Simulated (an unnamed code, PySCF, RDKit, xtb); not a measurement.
**Which structure has the formula C2H5BClGa?**

Given the formula C2H5BClGa and nothing else, which arrangement of the atoms is the most stable in the gas at 298.15 K, and what are its properties?

Plan: many cheap relaxations first (GFN2-xTB), then density-functional screening, relaxation at PBE-D3(BJ)/def2-SVP, vibrations and a final energy. The numbers are computed, not measured.

11 further runs of the same task are left out: 4 for a known fault of the program, 7 set aside as unsound or not needed.

## 1. Possible bonding patterns

A program enumerates the bonding patterns with one Lewis structure each (two rings at most, one unusual centre or charged pair), with their diastereomers. O–O, O–halogen and N–halogen bonds and N–N–N chains are not drawn. That gives 87 candidates.

c006 B[C@H]1[GaH][C@@H]1Cl; c009 B=C(Cl)[CH2][GaH2]; c024 Cl/B=C\[CH2][GaH2]; c044 C=B[C@H](Cl)[GaH2]; c061 [BH2][Ga]1[CH2][C@@H]1Cl; c062 C/C(Cl)=[B]/[GaH2]; c071 B=C[CH2][GaH][Cl]; c075 C/C(Cl)=[B]\[GaH2]; c084 ClC[C@@H]1[BH][GaH]1; c116 Cl/C=C/[BH][GaH2]; c120 C/B=[C](/Cl)[GaH2]; c142 C/C=[B]\[GaH][Cl]; c155 C=[CH][GaH][BH]Cl; c158 [BH2][GaH][C](=C)Cl; c160 B/C=[C](/Cl)[GaH2]; c170 Cl[C@@H]1[BH][GaH][CH2]1; c173 C[C@@H]1[BH][Ga]1[Cl]; c188 C=B[CH2][GaH][Cl]; c195 B/C(Cl)=[CH]/[GaH2]; c200 ClB[C@@H]1[CH2][GaH]1; c215 ClB/C=[CH]\[GaH2]; c219 C/C=[B]/[GaH][Cl]; c222 Cl[C@]1([GaH2])BC1; c247 [CH3][Ga]1[CH2][B]1Cl; c250 [Cl][GaH][C@@H]1BC1; c257 Cl[C@@H]1C[B]1[GaH2]; c304 [CH3][Ga]1[BH][C@@H]1Cl; c338 B=[CH][Ga]([CH3])[Cl]; c364 C/[C]([GaH2])=B\Cl; c368 [BH2][GaH]/[CH]=C/Cl; c369 B/C=[C](\Cl)[GaH2]; c375 B=[C]([GaH2])CCl; c385 Cl/C=C\[BH][GaH2]; c407 C/[C]([GaH2])=B/Cl; c433 Cl[CH2][Ga]1[BH][CH2]1; c434 C=C[BH][GaH][Cl]; c436 [BH2][GaH]/[CH]=C\Cl; c450 Cl/C=B\[CH2][GaH2]; c495 C=[B][GaH][CH2]Cl; c514 [CH3][GaH]/[B]=C/Cl; and 46 more.

Candidates are built by distance geometry, with a force field where one applies, in up to four conformers (letters a to d). 16 starts with atoms placed at random are added, to find patterns that the rules miss.

## 2. Cheap relaxation of all starts

All 139 starts are relaxed the same way. One of them, c007 (atoms placed at random), in full:

Input file start.xyz:

```xyz
10
c007
C     -1.272830     0.752720     1.702420
C     -0.368360    -0.456820     0.882130
B      1.175030    -0.813670     0.946750
Cl     2.437350    -0.474140    -0.724310
Ga    -1.342560    -0.730240    -0.797170
H     -0.135480     1.078420    -0.889240
H     -0.336570     0.357820    -1.814980
H      0.130250    -1.141570    -2.089460
H      0.863300    -0.089800     1.731590
H     -2.022810    -0.885620     0.664740
```

On the command line:

```
xtb start.xyz --gfn 2 --opt
```

What it wrote (excerpt; [...] marks lines left out):

```text
* xtb version 6.7.1
[...]
          :  # basis functions                  37          :
[...]
          :  # electrons                        26          :
[...]
          :  Hamiltonian                  GFN2-xTB          :
[...]
          :  net charge                          0          :
          :  unpaired electrons                  0          :
[...]
   *** convergence criteria satisfied after 34 iterations ***
[...]
   *** GEOMETRY OPTIMIZATION CONVERGED AFTER 75 ITERATIONS ***
[...]
   *** convergence criteria satisfied after 3 iterations ***
[...]
         ::                     SUMMARY                     ::
         :::::::::::::::::::::::::::::::::::::::::::::::::::::
         :: total energy             -13.747135470659 Eh    ::
         :: gradient norm              0.000972816808 Eh/a0 ::
         :: HOMO-LUMO gap              1.115855160544 eV    ::
         ::.................................................::
         :: SCC energy               -13.941376159545 Eh    ::
         :: -> isotropic ES            0.042352311668 Eh    ::
         :: -> anisotropic ES          0.004805161598 Eh    ::
         :: -> anisotropic XC          0.010625106067 Eh    ::
         :: -> dispersion             -0.009076273305 Eh    ::
         :: repulsion energy           0.194240688886 Eh    ::
         :: add. restraining           0.000000000000 Eh    ::
         :: total charge               0.000000000000 e     ::
         :::::::::::::::::::::::::::::::::::::::::::::::::::::
[...]
        13        2.0000           -0.3318415              -9.0299 (HOMO)
        14                         -0.2908345              -7.9140 (LUMO)
[...]
          | TOTAL ENERGY              -13.747135470659 Eh   |
          | GRADIENT NORM               0.000972816808 Eh/α |
          | HOMO-LUMO GAP               1.115855160544 eV   |
           -------------------------------------------------
[...]
```

## 3. Distinct minima at GFN2-xTB

101 of the 139 relaxations converged; 18 ended on a minimum already found. 83 distinct structures remain, the lowest 22 here:

| label | start | SMILES after | spin | energy (kcal/mol) | note |
| --- | --- | --- | --- | --- | --- |
| c535a | drawn | [CH2][CH][BH2][Cl][Ga] ‡ | singlet | 0.0 | bonds changed |
| c664b | drawn and random | [Ga][Cl][BH]1[CH2][CH2]1 ‡ | singlet | 0.1 | bonds changed |
| c783a | drawn | [CH3][CH][BH][Cl][Ga] ‡ | singlet | 0.4 | bonds changed |
| c142a | drawn | [CH3][CH][BH][Cl][Ga] ‡ | singlet | 1.1 | bonds changed |
| c120a | drawn | [CH2][B]([CH3])[Cl][Ga] ‡ | singlet | 2.3 | bonds changed |
| c065 | random | [CH2][CH][BH2][Ga][Cl] ‡ | singlet | 2.9 |  |
| c896a | drawn | [BH2][CH][CH2].[Cl][Ga] ‡ | singlet | 3.2 | loosely bound |
| c691b | drawn | [BH2][CH][CH2].[Cl][Ga] ‡ | singlet | 3.3 | loosely bound |
| c006a | drawn | [BH2][CH][CH2].[Cl][Ga] ‡ | singlet | 4.5 | fell apart |
| c726a | drawn | [BH2][CH][CH2].[Cl][Ga] ‡ | singlet | 4.8 | fell apart |
| c084b | drawn | [BH2][CH][CH2].[Cl][Ga] ‡ | singlet | 5.0 | fell apart |
| c943a | drawn | [Cl][Ga][BH]1[CH2][CH2]1 ‡ | singlet | 8.9 | bonds changed |
| c250b | drawn | [BH]1[CH2][CH2]1.[Cl][Ga] ‡ | singlet | 9.1 | fell apart |
| c719a | drawn | [BH]1[CH2][CH2]1.[Cl][Ga] ‡ | singlet | 11.9 | fell apart |
| c856b | drawn | [BH]1[CH2][CH2]1.[Cl][Ga] ‡ | singlet | 12.0 | fell apart |
| c250a | drawn | [BH]1[CH2][CH2]1.[Cl][Ga] ‡ | singlet | 12.3 | fell apart |
| c843a | drawn | [CH2][B][CH3].[Cl][Ga] ‡ | singlet | 14.1 | fell apart |
| c173b | drawn | [CH3][CH][BH][Ga][Cl] ‡ | singlet | 14.6 | bonds changed |
| c142b | drawn | [BH][CH][CH3].[Cl][Ga] ‡ | singlet | 16.1 | fell apart |
| c219a | drawn | [BH][CH][CH3].[Cl][Ga] ‡ | singlet | 16.9 | fell apart |
| c887a | drawn | [BH2][C]1([CH3])[Cl][Ga]1 ‡ | singlet | 21.8 | bonds changed |
| c304b | drawn | [CH3][BH][CH]1[Cl][Ga]1 ‡ | singlet | 25.6 | bonds changed |

‡ marks the bonded skeleton alone, with all bonds drawn single: no Lewis structure was assigned that passes a check against the bond lengths.

## 4. Second filter: single points

A choice of the minima (the low ones first, few conformers of a pattern, up to a cap) and the lowest that fell apart get a single point at r2SCAN-D4/def2-SVP on the tight-binding geometry, and one at HF/STO-3G for comparison. The lowest singlets are also tried as triplets at the same geometry (label ending in t). Within 40 kcal/mol but not screened, among others: c722a, c584b, c522, c846b, c061a. The first, c535a:

Input file input.yaml:

```yaml
crystal:
  periodic: [false, false, false]
  atoms:
    - {symbol: C, position_ang: [-1.172312, 1.067878, 1.030514]}
    - {symbol: C, position_ang: [-0.423400, 0.833438, -0.034315]}
    - {symbol: B, position_ang: [0.109259, -0.573589, -0.542921]}
    - {symbol: Cl, position_ang: [2.085226, -0.389819, -0.456352]}
    - {symbol: Ga, position_ang: [1.946342, 0.912621, -2.344304]}
    - {symbol: H, position_ang: [-1.513027, 2.053052, 1.316542]}
    - {symbol: H, position_ang: [-1.487738, 0.259318, 1.669884]}
    - {symbol: H, position_ang: [-0.142243, 1.712318, -0.642971]}
    - {symbol: H, position_ang: [-0.150037, -1.517261, 0.112080]}
    - {symbol: H, position_ang: [-0.094663, -0.719612, -1.733364]}
basis:
  gaussian:
    orbitals: def2-SVP
hamiltonian:
  xc: {name: r2SCAN}
  dispersion: d4
scf:
  lower_state_search: off
```

On the command line:

```
dft run input.yaml --threads 2 --pin off --max-ram 4350MiB --events-out events.jsonl --progress --plain --runs-dir runs
```

What it wrote (excerpt; [...] marks lines left out):

```text
Warning: RAYON_NUM_THREADS=2 ignored (pool sized by the plan → 2); use --threads N
Functional definition: r2SCAN
  name "r2SCAN"
[...]
1310 factors; their error is unknown
[...]
mean field -67717.07241035 eV, -2488.5565108000 hartree, gradient 7.8e-6 eV, S^2 0.000000; 0 other end points of the search recorded, 0 dependent functions left out
reference -67717.07242184 eV, -2488.5565112224 hartree; 35, 35 occupied and 82, 82 virtual orbitals, 1310 factors
Total energy: -67717.13987046 eV, -2488.5589899135 hartree
Checks for a lower state left out: stability, starts, cluster_reference, orbital_swaps, neighbouring_geometries, increment
```

Wall time 2.8 s (2 threads of Arm Neoverse V1, shared host).

Relative energies in kcal/mol, each column from its lowest structure that stays in one piece:

| label | SMILES | spin | GFN2-xTB | HF/STO-3G | r2SCAN-D4/def2-SVP |
| --- | --- | --- | --- | --- | --- |
| c120a | [CH2][B]([CH3])[Cl][Ga] ‡ | singlet | 2.3 | 0.0 | 0.0 |
| c783a | [CH3][CH][BH][Cl][Ga] ‡ | singlet | 0.4 | 12.2 | 13.5 |
| c142a | [CH3][CH][BH][Cl][Ga] ‡ | singlet | 1.1 | 17.8 | 14.5 |
| c664b | [Ga][Cl][BH]1[CH2][CH2]1 ‡ | singlet | 0.1 | 15.6 | 16.5 |
| c896a | [BH2][CH][CH2].[Cl][Ga] ‡ | singlet | 3.2 | 13.4 | 23.1 |
| c691b | [BH2][CH][CH2].[Cl][Ga] ‡ | singlet | 3.3 | 13.7 | 23.5 |
| c065 | [CH2][CH][BH2][Ga][Cl] ‡ | singlet | 2.9 | 13.5 | 25.0 |
| c943a | [Cl][Ga][BH]1[CH2][CH2]1 ‡ | singlet | 8.9 | 8.8 | 25.4 |
| c173b | [CH3][CH][BH][Ga][Cl] ‡ | singlet | 14.6 | 17.8 | 26.8 |
| c535a | [CH2][CH][BH2][Cl][Ga] ‡ | singlet | 0.0 | 27.6 | 28.5 |
| c006a | [BH2][CH][CH2].[Cl][Ga] ‡ | singlet | 4.5 | 19.5 | 29.9 |
| c964b | [CH3][BH][CH]1[Cl][Ga]1 ‡ | singlet | 27.1 | 24.6 | 37.2 |
| c304b | [CH3][BH][CH]1[Cl][Ga]1 ‡ | singlet | 25.6 | 28.7 | 37.4 |
| c433b | [BH]1[CH2][Cl][Ga][CH2]1 ‡ | singlet | 28.9 | 25.5 | 37.9 |
| c887a | [BH2][C]1([CH3])[Cl][Ga]1 ‡ | singlet | 21.8 | 37.1 | 44.9 |
| c846a | [BH3][CH][CH][Cl][Ga] ‡ | singlet | 27.8 | 78.0 | 56.1 |
| c120at | [CH2][B]([CH3])[Cl][Ga] ‡ | triplet | – | – | 59.4 |
| c789b | [Ga][Cl][CH]1[BH2][CH2]1 ‡ | singlet | 28.6 | 72.6 | 65.7 |
| c783at | [CH3][CH][BH][Cl][Ga] ‡ | triplet | – | – | 71.0 |

‡ marks the bonded skeleton alone, with all bonds drawn single: no Lewis structure was assigned that passes a check against the bond lengths.

Measured from c120a, GFN2-xTB misplaces c789b by 39 kcal/mol against r2SCAN-D4/def2-SVP, so minima dropped on its energies alone could hide the lowest isomer.

## 5. A second chance for lost patterns

Some ordinary bonding patterns rearranged or fell apart under GFN2-xTB. Their starts are relaxed at r2SCAN-D4/def2-SVP instead (label ending in r). The first, c061ar:

Input file input.yaml:

```yaml
crystal:
  periodic: [false, false, false]
  atoms:
    - {symbol: C, position_ang: [1.515346, -0.851666, -1.517809]}
    - {symbol: C, position_ang: [1.648426, 0.207158, -0.438115]}
    - {symbol: B, position_ang: [-1.003180, -2.227644, -0.094288]}
    - {symbol: Cl, position_ang: [2.355932, -0.489392, 0.998487]}
    - {symbol: Ga, position_ang: [-0.175302, -0.686970, -0.052036]}
    - {symbol: H, position_ang: [-0.128152, -2.766328, 0.448309]}
    - {symbol: H, position_ang: [-1.265393, -1.116551, 0.171482]}
    - {symbol: H, position_ang: [0.895797, -0.476150, -2.357362]}
    - {symbol: H, position_ang: [2.516314, -1.144530, -1.908064]}
    - {symbol: H, position_ang: [2.368029, 0.999855, -0.842190]}
basis:
  gaussian:
    orbitals: def2-SVP
relax:
  f_tol: 0.01
hamiltonian:
  xc: {name: r2SCAN}
  dispersion: d4
scf:
  lower_state_search: off
```

On the command line:

```
dft run input.yaml --threads 2 --pin off --max-ram 4350MiB --events-out events.jsonl --progress --plain --runs-dir runs
```

What it wrote (excerpt; [...] marks lines left out):

```text
Warning: RAYON_NUM_THREADS=2 ignored (pool sized by the plan → 2); use --threads N
[...]
[... 2 set-up lines as earlier in the session ...]
[...]
1310 factors; their error is unknown
[...]
mean field -67706.24855347 eV, -2488.1587413965 hartree, gradient 1.7e-6 eV, S^2 0.000000; 0 other end points of the search recorded, 0 dependent functions left out
[...]
reference -67706.24856431 eV, -2488.1587417946 hartree; 35, 35 occupied and 82, 82 virtual orbitals, 1310 factors
[...]
Atom 6 at    -1.221076    -2.008307    -1.011818 Å, force    -0.000792    -0.000475     0.000332 eV/Å
Atom 7 at     0.448770    -0.228904    -2.022632 Å, force     0.000396    -0.000668    -0.000259 eV/Å
Atom 8 at     1.465708    -1.659831    -1.581799 Å, force     0.000619    -0.001130     0.000440 eV/Å
Atom 9 at     2.387005     0.866878    -0.939672 Å, force     0.001568     0.000510    -0.000278 eV/Å
Dipole moment:     0.000804     0.376948    -0.221158 e Å
Checks for a lower state left out: stability, starts, cluster_reference, orbital_swaps, neighbouring_geometries, increment
```

It took 84 s on 2 threads of Arm Neoverse V1, shared host.

Energies at r2SCAN-D4/def2-SVP after that relaxation, from the lowest structure of the screen (which was not relaxed at this level):

| label | SMILES | spin | energy (kcal/mol) |
| --- | --- | --- | --- |
| c061ar | [Cl][CH]1[CH2][BH2][Ga]1 ‡ | singlet | 60.1 |

‡ marks the bonded skeleton alone, with all bonds drawn single: no Lewis structure was assigned that passes a check against the bond lengths.

## 6. Refinement at PBE-D3(BJ)/def2-SVP

4 candidates are relaxed at PBE-D3(BJ)/def2-SVP (chosen among the lowest in one piece). The first, c120a:

Input file input.yaml:

```yaml
crystal:
  periodic: [false, false, false]
  atoms:
    - {symbol: C, position_ang: [0.799512, -0.570359, 0.097951]}
    - {symbol: C, position_ang: [1.655367, 2.024169, 0.523708]}
    - {symbol: B, position_ang: [0.648072, 0.964443, 0.460948]}
    - {symbol: Cl, position_ang: [-0.843128, 1.374015, 1.423189]}
    - {symbol: Ga, position_ang: [1.044875, 2.074047, 2.899198]}
    - {symbol: H, position_ang: [-0.043833, -0.939773, -0.483201]}
    - {symbol: H, position_ang: [0.839099, -1.177229, 1.005950]}
    - {symbol: H, position_ang: [1.703220, -0.774460, -0.470493]}
    - {symbol: H, position_ang: [1.346425, 3.075415, 0.523318]}
    - {symbol: H, position_ang: [2.631114, 1.917936, 0.059345]}
basis:
  gaussian: {orbitals: def2-SVP}
hamiltonian: {xc: {name: PBE}, dispersion: d3bj}
scf: {lower_state_search: "off"}
relax: {f_tol: 0.003}
```

On the command line:

```
dft run input.yaml --threads 2 --pin off --max-ram 4350MiB --events-out events.jsonl --progress --plain --runs-dir runs
```

What it wrote (excerpt; [...] marks lines left out):

```text
Warning: RAYON_NUM_THREADS=2 ignored (pool sized by the plan → 2); use --threads N
[...]
Functional definition: PBE
  name "PBE"
[...]
1310 factors; their error is unknown
[...]
mean field -67703.95358707 eV, -2488.0744029370 hartree, gradient 4.2e-6 eV, S^2 0.000000; 0 other end points of the search recorded, 0 dependent functions left out
[...]
reference -67703.95362363 eV, -2488.0744042804 hartree; 35, 35 occupied and 82, 82 virtual orbitals, 1310 factors
[...]
Atom 6 at     0.664515    -1.271878     0.970212 Å, force    -0.000346    -0.000091     0.000680 eV/Å
Atom 7 at     1.789395    -0.784359    -0.351973 Å, force     0.000023     0.000018    -0.000191 eV/Å
Atom 8 at     1.240616     3.086997     0.509012 Å, force     0.000695    -0.000178    -0.000249 eV/Å
Atom 9 at     2.632349     1.929616     0.151494 Å, force    -0.000104     0.000508    -0.000152 eV/Å
Dipole moment:     0.254049     0.025614     0.032811 e Å
Checks for a lower state left out: stability, starts, cluster_reference, orbital_swaps, neighbouring_geometries, increment
```

Wall time 23 s (2 threads of Arm Neoverse V1, shared host).

Energy change by step (eV): 0.0000, -0.1770, -0.2383, -0.2471, -0.2506, -0.2521, -0.2533, -0.2536, -0.2537, -0.2537, -0.2537, -0.2538.

After the run. Bond lengths: C1–B3 1.571 Å, C2–B3 1.494 Å, B3–Cl4 1.871 Å, C2–Ga5 2.218 Å, C1–H6 1.111 Å, C1–H7 1.112 Å, C1–H8 1.108 Å, C2–H9 1.112 Å, C2–H10 1.105 Å. Some angles: C1–B3–C2 130.9°, C1–B3–Cl4 115.4°, C2–B3–Cl4 112.4°, B3–C2–Ga5 89.8°, B3–C1–H6 110.2°, B3–C1–H7 111.9°, B3–C1–H8 112.3°, B3–C2–H9 118.9°, B3–C2–H10 121.5°, Ga5–C2–H9 87.0°.

(Part 1 of 3 ends here.)
